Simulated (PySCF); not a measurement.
**C2H7FPSi+ (SMILES C=C(F)[SiH2][PH3+]): levels of theory compared**

We compute a comparison of 6 runs (HF/STO-3G, HF/def2-SVP, PBE0/6-31+G*, B3LYP/pcseg-1, PBE0/def2-SVP, MP2/cc-pVDZ) of C2H7FPSi+. Input form: a Python script.

The results are computed with PySCF 2.14.0.

### 1 The structure to begin with

C2H7FPSi+: 12 atoms, total charge +1, spin state singlet. SMILES: `C=C(F)[SiH2][PH3+]`. Geometry: relaxed at GFN2-xTB. This is one conformer, not always the lowest.

Bond lengths: C1–C2 1.321 Å, C2–F3 1.379 Å, C2–Si4 1.904 Å, Si4–P5 2.340 Å, C1–H6 1.074 Å, C1–H7 1.078 Å, Si4–H8 1.461 Å, Si4–H9 1.461 Å, P5–H10 1.373 Å, P5–H11 1.379 Å, P5–H12 1.373 Å. Some angles: C1–C2–F3 119.1°, C1–C2–Si4 132.4°, F3–C2–Si4 108.5°, C2–Si4–P5 90.7°, C2–C1–H6 120.7°, C2–C1–H7 121.7°, C2–Si4–H8 115.8°, C2–Si4–H9 115.8°, P5–Si4–H8 104.9°, P5–Si4–H9 104.9°.

### 2 Energy and gradient at HF/STO-3G (run 1)

File run.py:

```python
# C=C(F)[SiH2][PH3+]
import pyscf.grad
from pyscf import gto

mol = gto.M(
    atom='''
C        1.053260       1.056150       1.926040
C        0.567160       0.530900       0.815330
F        1.211490       0.774930      -0.379780
Si      -0.943220      -0.575400       0.471160
P       -0.434660      -0.606100      -1.812490
H        0.571880       0.883000       2.870910
H        1.939420       1.670330       1.921350
H       -0.823490      -1.966760       0.900180
H       -2.245730       0.080300       0.557730
H        0.781350      -1.134410      -2.169380
H       -1.277560      -1.317110      -2.640860
H       -0.399920       0.604160      -2.460190
''',
    verbose=3,
    basis='sto-3g',
    charge=1,
    max_memory=1860,
)

calc0 = mol.RHF()
calc0.conv_tol = 1e-10
calc0.kernel()
if not calc0.converged:
    calc0 = calc0.newton().run(calc0.mo_coeff, calc0.mo_occ)

energy = calc0.e_tot
print('E = %.10f Eh' % energy)
grad = calc0.Gradients().kernel()
calc0.analyze()
```

Started as:

```console
$ OMP_NUM_THREADS=1 python run.py
```

What it wrote:

```text
converged SCF energy = -799.246464825296
E = -799.2464648253 Eh
--------------- RHF gradients ---------------
         x                y                z
0 C     0.0162491842     0.0133020843     0.0126363984
1 C    -0.0044664605    -0.0024443301     0.0034028118
2 F    -0.0000448539    -0.0017073080    -0.0102933464
3 Si    -0.0125195623    -0.0072022447     0.0088904441
4 P     0.0123102481     0.0086090165     0.0006537685
5 H     0.0013164309    -0.0004955888    -0.0084987496
6 H    -0.0042861665    -0.0028642268     0.0004508097
7 H     0.0055817254    -0.0181467724     0.0059032425
8 H    -0.0155476490     0.0122776356     0.0008110660
9 H    -0.0028728384     0.0027688998    -0.0053016731
10 H     0.0019378531     0.0006219431    -0.0045140028
11 H     0.0023420890    -0.0047191086    -0.0041407691
----------------------------------------------
**** MO energy ****
MO #1   energy= -79.2911220573229  occ= 2
MO #2   energy= -68.2552924357089  occ= 2
MO #3   energy= -26.110475016294   occ= 2
MO #4   energy= -11.2297190422907  occ= 2
MO #5   energy= -11.1871642196342  occ= 2
MO #6   energy= -7.59218339172193  occ= 2
MO #7   energy= -6.2326593244331   occ= 2
MO #8   energy= -5.41895313497467  occ= 2
MO #9   energy= -5.41890949978599  occ= 2
MO #10  energy= -5.41871771385877  occ= 2
MO #11  energy= -4.25776265943697  occ= 2
MO #12  energy= -4.25696949326651  occ= 2
MO #13  energy= -4.25670501602752  occ= 2
MO #14  energy= -1.66885294775555  occ= 2
MO #15  energy= -1.13708814389693  occ= 2
MO #16  energy= -1.09994327235181  occ= 2
MO #17  energy= -0.937681997759169 occ= 2
MO #18  energy= -0.838927963603571 occ= 2
MO #19  energy= -0.771894018149615 occ= 2
MO #20  energy= -0.75039463457197  occ= 2
MO #21  energy= -0.738014289801588 occ= 2
MO #22  energy= -0.721807510964146 occ= 2
MO #23  energy= -0.70156540152317  occ= 2
MO #24  energy= -0.6618509845644   occ= 2
MO #25  energy= -0.644468358902281 occ= 2
MO #26  energy= -0.621890799089545 occ= 2
MO #27  energy= -0.564892987565454 occ= 2
MO #28  energy= -0.46714413910968  occ= 2
MO #29  energy= 0.0797527799481433 occ= 0
MO #30  energy= 0.138164581281787  occ= 0
MO #31  energy= 0.215000943577287  occ= 0
MO #32  energy= 0.224924638192355  occ= 0
MO #33  energy= 0.22992564166107   occ= 0
MO #34  energy= 0.332989611817711  occ= 0
MO #35  energy= 0.349799885710137  occ= 0
MO #36  energy= 0.410922426566499  occ= 0
MO #37  energy= 0.419907635297487  occ= 0
MO #38  energy= 0.555372770640148  occ= 0
MO #39  energy= 0.724579177413726  occ= 0
MO #40  energy= 0.840494337249996  occ= 0
 ** Mulliken atomic charges  **
charge of    0C =     -0.07614
charge of    1C =     -0.05054
charge of    2F =     -0.11217
charge of    3Si =      0.67244
charge of    4P =      0.51243
charge of    5H =      0.06262
charge of    6H =      0.07729
charge of    7H =     -0.06165
charge of    8H =     -0.06160
charge of    9H =      0.01679
charge of   10H =      0.00344
charge of   11H =      0.01709

WARN: System has nonzero charge 1; the dipole moment is origin-dependent.
Location of origin: [0. 0. 0.]

Dipole moment(X, Y, Z, Debye): -3.19686, -2.76707, -3.27979
```

Wall time 2.9 s (1 thread of Intel Xeon at 2.70GHz, shared host); peak memory 0.12 GiB.

### 3 Energy and forces at HF/def2-SVP (run 2)

File run.py:

```python
from pyscf import gto, scf

mol = gto.M(
    atom=[
    ('C', (1.053260, 1.056150, 1.926040)),
    ('C', (0.567160, 0.530900, 0.815330)),
    ('F', (1.211490, 0.774930, -0.379780)),
    ('Si', (-0.943220, -0.575400, 0.471160)),
    ('P', (-0.434660, -0.606100, -1.812490)),
    ('H', (0.571880, 0.883000, 2.870910)),
    ('H', (1.939420, 1.670330, 1.921350)),
    ('H', (-0.823490, -1.966760, 0.900180)),
    ('H', (-2.245730, 0.080300, 0.557730)),
    ('H', (0.781350, -1.134410, -2.169380)),
    ('H', (-1.277560, -1.317110, -2.640860)),
    ('H', (-0.399920, 0.604160, -2.460190)),
],
    basis='def2-svp',
    charge=1,
    max_memory=1860,
    spin=0,
    verbose=3,
)

mf = scf.RHF(mol)
mf.conv_tol = 1e-10
mf.kernel()
if not mf.converged:
    mf = mf.newton().run(mf.mo_coeff, mf.mo_occ)

energy = mf.e_tot
print('E = %.10f Eh' % energy)
grad = mf.nuc_grad_method().kernel()
mf.analyze()
```

Started as:

```console
$ OMP_NUM_THREADS=1 python run.py
```

What it wrote:

```text
converged SCF energy = -808.299610471625
[... 12 lines left out ...]
MO #3   energy= -26.4613284526289  occ= 2
[... 9 lines left out ...]
MO #13  energy= -4.46524953615925  occ= 2
[... 9 lines left out ...]
MO #23  energy= -0.764702765013435 occ= 2
[... 9 lines left out ...]
MO #33  energy= 0.00528413792285676 occ= 0
[... 9 lines left out ...]
MO #43  energy= 0.316985141250265  occ= 0
[... 9 lines left out ...]
MO #53  energy= 0.523191688691843  occ= 0
[... 9 lines left out ...]
MO #63  energy= 0.746075977856281  occ= 0
[... 9 lines left out ...]
MO #73  energy= 1.10283620410324   occ= 0
[... 9 lines left out ...]
MO #83  energy= 1.65323151116918   occ= 0
[... 9 lines left out ...]
MO #93  energy= 1.94500486480871   occ= 0
[... 9 lines left out ...]
MO #103 energy= 2.44627607239879   occ= 0
[... 9 lines left out ...]
MO #113 energy= 4.05807159322644   occ= 0
[... 14 lines left out ...]
WARN: System has nonzero charge 1; the dipole moment is origin-dependent.
Location of origin: [0. 0. 0.]

Dipole moment(X, Y, Z, Debye): -2.81160, -2.28108, -1.98855
```

Wall time 25 s (1 thread of Intel Xeon at 2.70GHz, shared host); peak memory 0.27 GiB.

Runs 3 to 5 aren't shown in full; the table further down has their settings and results.

### 4 Energy and gradient at MP2/cc-pVDZ (run 6)

File input.py:

```python
# C=C(F)[SiH2][PH3+]
from pyscf import gto, scf, mp

mol = gto.Mole()
mol.atom = [
    ('C', (1.053260, 1.056150, 1.926040)),
    ('C', (0.567160, 0.530900, 0.815330)),
    ('F', (1.211490, 0.774930, -0.379780)),
    ('Si', (-0.943220, -0.575400, 0.471160)),
    ('P', (-0.434660, -0.606100, -1.812490)),
    ('H', (0.571880, 0.883000, 2.870910)),
    ('H', (1.939420, 1.670330, 1.921350)),
    ('H', (-0.823490, -1.966760, 0.900180)),
    ('H', (-2.245730, 0.080300, 0.557730)),
    ('H', (0.781350, -1.134410, -2.169380)),
    ('H', (-1.277560, -1.317110, -2.640860)),
    ('H', (-0.399920, 0.604160, -2.460190)),
]
mol.basis = 'cc-pvdz'
mol.verbose = 4
mol.charge = 1
mol.max_memory = 1860
mol.build()

hf = scf.RHF(mol)
hf.conv_tol = 1e-10
hf.kernel()
if not hf.converged:
    hf = hf.newton().run(hf.mo_coeff, hf.mo_occ)

pt = mp.MP2(hf, frozen=13).run()
e_tot = pt.e_tot
print('E = %.10f Eh' % e_tot)
grad = pt.nuc_grad_method().kernel()
hf.analyze()
```

Started as:

```console
$ OMP_NUM_THREADS=1 python input.py
```

What it wrote:

```text
PySCF version 2.14.0

[... 99 lines left out ...]
MO #3   energy= -26.472488626237   occ= 2
[... 10 lines left out ...]
MO #14  energy= -1.78359515102338  occ= 2
[... 10 lines left out ...]
MO #25  energy= -0.700803489679772 occ= 2
[... 10 lines left out ...]
MO #36  energy= 0.0892002527171298 occ= 0
[... 10 lines left out ...]
MO #47  energy= 0.337844297722928  occ= 0
[... 10 lines left out ...]
MO #58  energy= 0.603195021592582  occ= 0
[... 10 lines left out ...]
MO #69  energy= 0.954066573487894  occ= 0
[... 10 lines left out ...]
MO #80  energy= 1.41786427021002   occ= 0
[... 10 lines left out ...]
MO #91  energy= 1.7255090258929    occ= 0
[... 10 lines left out ...]
MO #102 energy= 2.23093649379869   occ= 0
[... 10 lines left out ...]
MO #113 energy= 4.36862859730548   occ= 0
[... 93 lines left out ...]
pop of  7 H 2py           0.00590
pop of  7 H 2pz           0.00077
pop of  8 H 1s            1.05293
pop of  8 H 2s            0.00629
pop of  8 H 2px           0.00517
pop of  8 H 2py           0.00167
pop of  8 H 2pz           0.00011
pop of  9 H 1s            0.92532
pop of  9 H 2s            0.01310
pop of  9 H 2px           0.00579
pop of  9 H 2py           0.00091
pop of  9 H 2pz           0.00074
pop of  10 H 1s           0.95396
pop of  10 H 2s           0.01176
pop of  10 H 2px          0.00242
pop of  10 H 2py          0.00182
pop of  10 H 2pz          0.00315
pop of  11 H 1s           0.92489
pop of  11 H 2s           0.01313
pop of  11 H 2px          0.00005
pop of  11 H 2py          0.00549
pop of  11 H 2pz          0.00191
 ** Mulliken atomic charges  **
charge of    0C =     -0.14878
charge of    1C =      0.04084
charge of    2F =     -0.34599
charge of    3Si =      0.71661
charge of    4P =      0.44861
charge of    5H =      0.13567
charge of    6H =      0.14984
charge of    7H =     -0.06619
charge of    8H =     -0.06618
charge of    9H =      0.05414
charge of   10H =      0.02690
charge of   11H =      0.05454

WARN: System has nonzero charge 1; the dipole moment is origin-dependent.
Location of origin: [0. 0. 0.]

Dipole moment(X, Y, Z, Debye): -2.73228, -2.24101, -2.07634
```

It took 42 s on 1 thread of Intel Xeon at 2.70GHz, shared host; peak memory 0.99 GiB.

### 5 The series

```
run                               level  integration grid  frozen core orbitals  energy (Eh)  HOMO energy (eV)  LUMO energy (eV)  HOMO–LUMO gap (eV)  wall time
  1                           HF/STO-3G                 –                     –  -799.246465            -12.71              2.17               14.88      2.9 s
  2                         HF/def2-SVP                 –                     –  -808.299610            -14.91             -2.17               12.74       25 s
  3  PBE0/6-31+G* (spherical functions)                 5                     –  -810.318934            -12.19             -5.81                6.38       69 s
  4                       B3LYP/pcseg-1                 5                     –  -810.785627            -11.97             -5.99                5.98       68 s
  5                       PBE0/def2-SVP                 5                     –  -810.020403            -12.20             -5.71                6.49       56 s
  6                         MP2/cc-pVDZ                 –                    13  -809.307881            -14.81             -2.23               12.59       42 s
```

### 6 Outcome

| quantity | value |
| --- | --- |
| run 6: total energy | -809.30788 Eh |
| run 6: HOMO energy (Hartree–Fock orbitals) | -14.81 eV |
| run 6: LUMO energy (Hartree–Fock orbitals) | -2.23 eV |
| run 6: HOMO–LUMO gap (Hartree–Fock orbitals) | 12.59 eV |
| run 6: correlation energy (13 core orbitals frozen) | -663.9 mEh |
| run 6: largest force on an atom | 1.099 eV/Å |

What this shows: Over runs 1, 2, 3, 4, 5 the HOMO–LUMO gap runs from 5.98 eV (B3LYP/pcseg-1) to 14.88 eV (HF/STO-3G). The two ends differ in method and basis. Totals of different functionals can't be ranked against each other. In run 1 the basis is minimal, so the values are rough. All runs together took 4.4 min, the longest 69 s.
